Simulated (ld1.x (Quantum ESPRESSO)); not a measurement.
# Pseudopotential generation for potassium: PAW, PBE

Aim: build the potential from the settings below, then test how well it stands in for the atom: other configurations, scattering, ghost states and the plane-wave cutoff that it needs.

Program: ld1.x (Quantum ESPRESSO) 7.5. Reference atom: PBE, scalar-relativistic, spherical and spin-unpolarised. All values are calculated.

## 1. Settings

The settings as typed:

```json
{"element": "potassium (K, Z = 19)", "type": "PAW", "frozen core": "[Ne]", "valence charge": "9", "reference configuration": "3s2 3p6 3d0 4s0 4p0 (charge +1)", "partial waves": "3s (bound): rcut 1.90, rcutus 2.15 bohr; 4s (bound, empty): rcut 1.90, rcutus 2.15 bohr; 3p (bound): rcut 2.40, rcutus 3.05 bohr; 4p (bound, empty): rcut 2.40, rcutus 3.05 bohr; 3d (bound, empty): rcut 3.80, rcutus 4.35 bohr; 3d channel at 0.35 Ry: rcut 3.80, rcutus 4.35 bohr", "local potential": "all-electron potential smoothed inside 4.10 bohr (lloc = -1)", "core correction": "a·sin(br)/r model core inside 1.80 bohr", "augmentation charge": "BESSEL, radius 1.50 bohr"}
```

An earlier all-electron run gives the scale for the radii.

All-electron outer shells of the reference configuration (PBE, scalar-relativistic, ld1.x):

```
shell  level (eV)  outermost node (bohr)  outermost maximum (bohr)
   2s     -359.57                   0.11                      0.32
   2p     -286.28                      –                      0.26
   3s      -41.45                   0.48                      1.08
   3p      -24.88                   0.45                      1.15
   4s       -6.22                   1.56                      3.51
   3d       -3.81                      –                      1.76
   4p       -3.75                   1.81                      4.34
```

## 2. The generation run

File K.in:

```
 &input
   title='K', zed=19., rel=1, dft='PBE', iswitch=3,
   config='[Ar] 3d0 4s0 4p0',
   nld=3, rlderiv=4.70, eminld=-5.0, emaxld=5.0, deld=0.02
 /
 &inputp
   pseudotype=3, lpaw=.true., tm=.true., lloc=-1, rcloc=4.10,
   nlcc=.true., rcore=1.80,
   which_augfun='BESSEL', rmatch_augfun=1.50,
   file_pseudopw='K.UPF', file_wfcaegen='ae.wfc', file_wfcncgen='nc.wfc', file_beta='beta', file_chi='chi', file_wfcusgen='us.wfc'
 /
6
3S  1  0   2.00   0.00  1.90  2.15  0.0
4S  2  0   0.00   0.00  1.90  2.15  0.0
3P  2  1   6.00   0.00  2.40  3.05  0.0
4P  3  1   0.00   0.00  2.40  3.05  0.0
3D  3  2   0.00   0.00  3.80  4.35  0.0
3D  3  2   0.00   0.35  3.80  4.35  0.0
 &test
   configts(1)='3s2 3p6 3d0 4s0 4p0'
 /
```

Launch:

```
$ ld1.x < K.in > K.out
```

What the program wrote to K.out (without the banner and most projector matrices):

```text
     Program LD1 v.7.5
     --------------------------- All-electron run ----------------------------

     K
     scalar relativistic calculation

     atomic number is 19.00
     dft =PBE   lsd =0 sic =0 latt =0  beta=0.20 tr2=1.0E-14
     Exchange-correlation= PBE
                           (   1   4   3   4   0   0   0)
     mesh =1165 r(mesh) = 100.03909 a.u. xmin = -7.00 dx = 0.01250
     1 Ry =  13.60569312 eV, c = 137.03599908

     n l     nl                  e(Ry)          e(Ha)          e(eV)
     1 0     1S 1( 2.00)      -259.3348      -129.6674     -3528.4300
     2 0     2S 1( 2.00)       -26.4279       -13.2140      -359.5705
     2 1     2P 1( 6.00)       -21.0415       -10.5207      -286.2842
     3 0     3S 1( 2.00)        -3.0467        -1.5233       -41.4523
     3 1     3P 1( 6.00)        -1.8290        -0.9145       -24.8841
     3 2     3D 1( 0.00)        -0.2800        -0.1400        -3.8099
     4 0     4S 1( 0.00)        -0.4568        -0.2284        -6.2149
     4 1     4P 1( 0.00)        -0.2757        -0.1379        -3.7514

     final scf error:  6.2E-15 reached in  24 iterations

     Etot =   -1203.858303 Ry,    -601.929152 Ha,  -16379.326636 eV

     Ekin =    1211.090773 Ry,     605.545387 Ha,   16477.729406 eV
     Encl =   -2857.000917 Ry,   -1428.500459 Ha,  -38871.477736 eV
     Eh   =     508.549476 Ry,     254.274738 Ha,    6919.168105 eV
     Exc  =     -66.497635 Ry,     -33.248817 Ha,    -904.746412 eV

     normalization and overlap integrals

     s(1S/1S) =  1.000000  <r> =   0.0811  <r2> =    0.0088  r(max) =   0.0533
     s(2S/2S) =  1.000000  <r> =   0.3876  <r2> =    0.1781  r(max) =   0.3184
     s(2P/2P) =  1.000000  <r> =   0.3505  <r2> =    0.1524  r(max) =   0.2640
     s(3S/3S) =  1.000000  <r> =   1.2667  <r2> =    1.8574  r(max) =   1.0839
     s(3P/3P) =  1.000000  <r> =   1.4265  <r2> =    2.4137  r(max) =   1.1538
     s(3D/3D) =  1.000000  <r> =   3.0140  <r2> =   12.1131  r(max) =   1.7648
     s(4S/4S) =  1.000000  <r> =   4.0467  <r2> =   18.6473  r(max) =   3.5098
     s(4P/4P) =  1.000000  <r> =   5.2040  <r2> =   31.2087  r(max) =   4.3408

     ------------------------ End of All-electron run ------------------------

     --------------------- Generating PAW atomic setup --------------------

      Generating local potential from pseudized AE potential:
      Matching radius rcloc =   4.1000

      Local pseudo, rcloc= 4.078 Estimated cut-off energy=     3.78 Ry

      Computing core charge for nlcc:

       r > 1.81 : true rho core
       r < 1.81 : rho core = a sin(br)/r    a=   0.00  b=   1.63

      Integrated core pseudo-charge :   0.00
      Wfc-us  3S rcutus= 2.129  Estimated cut-off energy=    11.93 Ry
      Wfc-us  4S rcutus= 2.129  Estimated cut-off energy=    24.54 Ry
      Wfc-us  3P rcutus= 3.021  Estimated cut-off energy=     9.54 Ry
      Wfc-us  4P rcutus= 3.021  Estimated cut-off energy=    18.28 Ry
      Wfc-us  3D rcutus= 4.395  Estimated cut-off energy=     6.00 Ry
      Wfc-us  3D rcutus= 4.395  Estimated cut-off energy=     5.55 Ry

     Required augmentation: BESSEL   radius:    1.500000
     Suggested rho cutoff for augmentation:  44.12 Ry

     Estimated PAW energy = -112.619909 Ryd

     The PAW screened D coefficients
   -10.42104    -3.66158     0.00000     0.00000     0.00000     0.00000
    -3.66158    -2.36186     0.00000     0.00000     0.00000     0.00000
     0.00000     0.00000    -3.20920    -2.17130     0.00000     0.00000
     0.00000     0.00000    -2.17130    -4.48552     0.00000     0.00000
     0.00000     0.00000     0.00000     0.00000    -0.50829    -0.01651
     0.00000     0.00000     0.00000     0.00000    -0.01651     0.08246

     The PAW descreened D coefficients (US)
    -7.74385    -1.77864     0.00000     0.00000     0.00000     0.00000
    -1.77864    -1.18012     0.00000     0.00000     0.00000     0.00000
     0.00000     0.00000    -4.89029    -1.59731     0.00000     0.00000
     0.00000     0.00000    -1.59731    -2.61428     0.00000     0.00000
     0.00000     0.00000     0.00000     0.00000    -1.23660    -0.53889
     0.00000     0.00000     0.00000     0.00000    -0.53889    -0.31405

     ------------------- End of pseudopotential generation -------------------

     [... the all-electron block is printed once more ...]


     Computing logarithmic derivative in   4.70832
     Computing logarithmic derivative in   4.70832
     Computing the partial wave expansion
     R is outside the sphere for l=    0 j= 0.00
     R is outside the sphere for l=    0 j= 0.00
     R is outside the sphere for l=    1 j= 0.00
     R is outside the sphere for l=    1 j= 0.00
     R is outside the sphere for l=    2 j= 0.00
     R is outside the sphere for l=    2 j= 0.00

     ---------------------- Testing the pseudopotential ----------------------

     K
     scalar relativistic calculation

     atomic number is 19.00   valence charge is  9.00
     dft = SLA  PW   PBX  PBC   lsd =0 sic =0 latt =0  beta=0.20 tr2=1.0E-14
     mesh =1165 r(mesh) = 100.03909 xmin = -7.00 dx = 0.01250

     n l     nl             e AE (Ry)        e PS (Ry)    De AE-PS (Ry)
     1 0     3S   1( 2.00)       -3.04669       -3.04669       -0.00000
     2 1     3P   1( 6.00)       -1.82895       -1.82895       -0.00000
     3 2     3D   1( 0.00)       -0.28002       -0.28002       -0.00000
     2 0     4S   1( 0.00)       -0.45678       -0.45678        0.00000
     3 1     4P   1( 0.00)       -0.27572       -0.27572       -0.00000

     eps = 8.9E-15  iter =  3

     Etot =   -1203.858303 Ry,    -601.929152 Ha,  -16379.326636 eV
     Etotps =  -112.619908 Ry,     -56.309954 Ha,   -1532.271904 eV

     Ekin =      69.424248 Ry,      34.712124 Ha,     944.565017 eV
     Encl =    -157.358110 Ry,     -78.679055 Ha,   -2140.966161 eV
     Ehrt =      41.811589 Ry,      20.905795 Ha,     568.875655 eV
     Ecxc =     -66.497635 Ry,     -33.248817 Ha,    -904.746415 eV
     (Ecc =      -0.000060 Ry,      -0.000030 Ha,      -0.000817 eV)

     ---------------------- End of pseudopotential test ----------------------
```

Run time: 0.95 s. Hardware: 1 thread of Neoverse-V1, shared host. This counts the later configuration tests of the new file too.

Partial waves on a coarse radial grid (AE all-electron, PS pseudo):

| r (bohr) | 3s AE | 3s PS | 3d AE | 3d PS |
| --- | --- | --- | --- | --- |
| 0.217 | -0.4578 | 0.3481 | 0.0564 | 0.0007 |
| 0.435 | -0.1486 | 0.6498 | 0.1896 | 0.0052 |
| 0.652 | 0.5103 | 0.8649 | 0.3136 | 0.0168 |
| 0.870 | 0.8896 | 0.9755 | 0.4071 | 0.0379 |
| 1.088 | 0.9841 | 0.9814 | 0.4679 | 0.0694 |
| 1.305 | 0.9134 | 0.9034 | 0.5024 | 0.1104 |
| 1.522 | 0.7746 | 0.7730 | 0.5192 | 0.1592 |
| 1.740 | 0.6223 | 0.6236 | 0.5246 | 0.2129 |
| 1.957 | 0.4839 | 0.4842 | 0.5225 | 0.2672 |
| 2.175 | 0.3673 | 0.3673 | 0.5156 | 0.3185 |
| 2.392 | 0.2747 | 0.2747 | 0.5057 | 0.3628 |
| 2.610 | 0.2029 | 0.2029 | 0.4935 | 0.3975 |
| 2.827 | 0.1488 | 0.1488 | 0.4798 | 0.4207 |
| 3.045 | 0.1082 | 0.1082 | 0.4645 | 0.4323 |
| 3.262 | 0.0784 | 0.0784 | 0.4477 | 0.4329 |
| 3.480 | 0.0564 | 0.0564 | 0.4296 | 0.4244 |
| 3.697 | 0.0404 | 0.0404 | 0.4105 | 0.4096 |
| 3.915 | 0.0289 | 0.0289 | 0.3906 | 0.3908 |
| 4.132 | 0.0205 | 0.0205 | 0.3703 | 0.3704 |
| 4.350 | 0.0146 | 0.0146 | 0.3499 | 0.3499 |
| 4.567 | 0.0103 | 0.0103 | 0.3297 | 0.3297 |
| 4.785 | 0.0073 | 0.0073 | 0.3098 | 0.3098 |
| 5.002 | 0.0051 | 0.0051 | 0.2906 | 0.2906 |
| 5.220 | 0.0036 | 0.0036 | 0.2719 | 0.2719 |
| 5.437 | 0.0025 | 0.0025 | 0.2541 | 0.2541 |
| 5.655 | 0.0018 | 0.0018 | 0.2371 | 0.2371 |

## 3. Transferability test

File K.test.in:

```
 &input
   title='K', zed=19., rel=1, dft='PBE', iswitch=2,
   config='[Ar] 3d0 4s0 4p0'
 /
 &test
   file_pseudo='K.UPF', nconf=8,
   configts(1)='3s2 3p6 3d0 4s0 4p0',
   configts(2)='3s2 3p6 3d0 4s1 4p0',
   configts(3)='3s2 3p6 3d0 4s0.5 4p0',
   configts(4)='3s2 3p6 3d0 4s0 4p1',
   configts(5)='3s2 3p5 3d0 4s1 4p0',
   configts(6)='3s1 3p6 3d0 4s1 4p0',
   configts(7)='3s2 3p6 3d1 4s0 4p0',
   configts(8)='3s2 3p6 3d0.5 4s0.5 4p0'
 /
```

Launch:

```
$ ld1.x < K.test.in > K.test.out
```

K.test.out, the pseudopotential blocks:

```text
     ---------------------- Testing the pseudopotential ----------------------

     K
     scalar relativistic calculation

     atomic number is 19.00   valence charge is  9.00
     dft =SLA  PW   PBX  PBC   lsd =0 sic =0 latt =0  beta=0.20 tr2=1.0E-14
     mesh =1165 r(mesh) = 100.03909 xmin = -7.00 dx = 0.01250

     n l     nl             e AE (Ry)        e PS (Ry)    De AE-PS (Ry)
     1 0     3S   1( 2.00)       -3.04669       -3.04669       -0.00000
     2 1     3P   1( 6.00)       -1.82895       -1.82895       -0.00000
     3 2     3D   1( 0.00)       -0.28002       -0.28002       -0.00000
     2 0     4S   1( 0.00)       -0.45678       -0.45678        0.00000
     3 1     4P   1( 0.00)       -0.27572       -0.27572       -0.00000

     eps = 8.9E-15  iter =  3

     Etot =   -1203.858303 Ry,    -601.929152 Ha,  -16379.326636 eV
     Etotps =  -112.619908 Ry,     -56.309954 Ha,   -1532.271904 eV

     Ekin =      69.424248 Ry,      34.712124 Ha,     944.565017 eV
     Encl =    -157.358110 Ry,     -78.679055 Ha,   -2140.966161 eV
     Ehrt =      41.811589 Ry,      20.905795 Ha,     568.875655 eV
     Ecxc =     -66.497635 Ry,     -33.248817 Ha,    -904.746415 eV
     (Ecc =      -0.000060 Ry,      -0.000030 Ha,      -0.000817 eV)

     ---------------------- End of pseudopotential test ----------------------
```

7 tests gave no usable energy difference (3s2 3p6 3d0 4s1 4p0; 3s2 3p6 3d0 4s0.5 4p0; 3s2 3p6 3d0 4s0 4p1; 3s2 3p5 3d0 4s1 4p0; others); the test run stopped with "negative rho".

## 4. Scattering by logarithmic derivatives

Taken from the files of the generation run. The phase is arctan(r·u′/u) with u = r·R, unwrapped, with energies in Ry. A pole is an energy at which the radial function vanishes at the test radius. The pseudo phase is shifted by a multiple of π to meet the all-electron one at the reference energy. Levels narrower than the energy grid can be missing from the poles. The last column is the largest difference on the grid between −1 and +1 Ry.

| channel | radius (bohr) | reference (Ry) | poles AE | poles PS | window around the reference with phases within 0.05 rad (Ry) | largest difference near zero (rad) |
| --- | --- | --- | --- | --- | --- | --- |
| s | 4.71 | -0.46 | -3.05, -0.09, 2.29 | -3.05, -0.08, 2.59 | below 0.7 | 0.495 |
| p | 4.71 | -0.28 | -1.83, 0.32, 2.76 | -1.83, 0.33, 3.28 | below 1.0 | 0.039 |
| d | 4.71 | -0.28 | -0.17, 1.13, 3.51 | -0.17, 1.24 | below 1.4 | 0.020 |

Phases (rad) along the scan:

| E (Ry) | s AE | s PS | d AE | d PS |
| --- | --- | --- | --- | --- |
| -5.00 | 1.470 | 1.470 | 1.474 | 1.474 |
| -4.48 | 1.464 | 1.464 | 1.468 | 1.468 |
| -3.96 | 1.456 | 1.456 | 1.461 | 1.461 |
| -3.44 | 1.446 | 1.446 | 1.452 | 1.453 |
| -2.92 | -1.709 | -1.708 | 1.441 | 1.442 |
| -2.40 | -1.728 | -1.728 | 1.426 | 1.427 |
| -1.88 | -1.757 | -1.757 | 1.405 | 1.406 |
| -1.36 | -1.816 | -1.815 | 1.369 | 1.371 |
| -0.84 | -2.031 | -2.030 | 1.290 | 1.292 |
| -0.32 | -4.492 | -4.491 | -0.175 | -0.172 |
| 0.20 | -4.840 | -4.834 | -2.217 | -2.213 |
| 0.72 | -5.215 | -5.143 | -4.516 | -4.503 |
| 1.24 | -7.454 | -7.274 | -4.745 | -4.712 |
| 1.76 | -7.763 | -7.718 | -4.927 | -4.803 |
| 2.28 | -7.853 | -7.818 | -6.948 | -4.911 |
| 2.80 | -7.921 | -7.875 | -7.726 | -5.223 |
| 3.32 | -8.028 | -7.928 | -7.830 | -7.091 |
| 3.84 | -8.743 | -8.009 | -7.893 | -7.623 |
| 4.36 | -10.752 | -8.295 | -7.975 | -7.738 |
| 4.88 | -10.907 | -10.486 | -8.333 | -7.791 |

## 5. Cutoff and ghost test in a Bessel basis

A separate test, outside the generator: the pseudo-atom's Hamiltonian at the reference potential is diagonalised in spherical Bessel functions j_l(qr) that vanish at 20 bohr, with q² up to the cutoff.

All-electron valence levels (Ry): 3s -3.0467, 4s -0.4568, 3p -1.8290, 4p -0.2757, 3d -0.2800. The lowest levels of each channel (Ry) by cutoff; the last column sums, over occupied levels, occupation times the distance from the level at 400 Ry. A positive value at high cutoff is not a bound level.

| cutoff (Ry) | s #1 | s #2 | p #1 | p #2 | d #1 | f #1 | Σ f·Δε (mRy) |
| --- | --- | --- | --- | --- | --- | --- | --- |
| 8 | -3.0304 | -0.3935 | -1.8281 | -0.2261 | -0.2800 | -0.0423 | 37.3 |
| 10 | -3.0431 | -0.4183 | -1.8288 | -0.2391 | -0.2800 | -0.0423 | 8.2 |
| 12 | -3.0461 | -0.4379 | -1.8288 | -0.2617 | -0.2800 | -0.0423 | 2.1 |
| 15 | -3.0463 | -0.4494 | -1.8289 | -0.2748 | -0.2800 | -0.0423 | 0.9 |
| 18 | -3.0465 | -0.4557 | -1.8289 | -0.2749 | -0.2800 | -0.0423 | 0.6 |
| 21 | -3.0466 | -0.4566 | -1.8289 | -0.2753 | -0.2800 | -0.0423 | 0.3 |
| 400 | -3.0467 | -0.4568 | -1.8290 | -0.2757 | -0.2800 | -0.0423 | 0.0 |

The sum stays within 10 mRy from 10 Ry and within 1 mRy from 15 Ry. The sum leaves out empty levels, which can need more. Ghost test: no level below the all-electron spectrum of its channel (s, p, d, f tested).

## 6. Outcome

```
                                                quantity                        value
               cutoffs for 10 and 1 mRy, occupied levels              10 Ry and 15 Ry
                                            bound ghosts                   none found
                                     configuration tests  no usable energy difference
largest phase difference near zero energy, channels read                    0.495 rad
         lowest eigenvalue of the overlap (Bessel basis)                    0.067 (p)
```

In words: The test run broke off, so later configurations gave nothing; no test gave an energy difference. It counts as soft on the atom at that tolerance, with 10 Ry needed at the looser tolerance. The slowest occupied level is 3s: taken alone it needs 12 Ry to come within 1 mRy, against 8 Ry for 3p. That counts occupied waves only; other projectors can need more. No bound ghost shows below the valence levels. Of the channels read, s scatters worst near zero energy, by up to 0.50 rad. These are tests on the free atom; a crystal test is still owed.
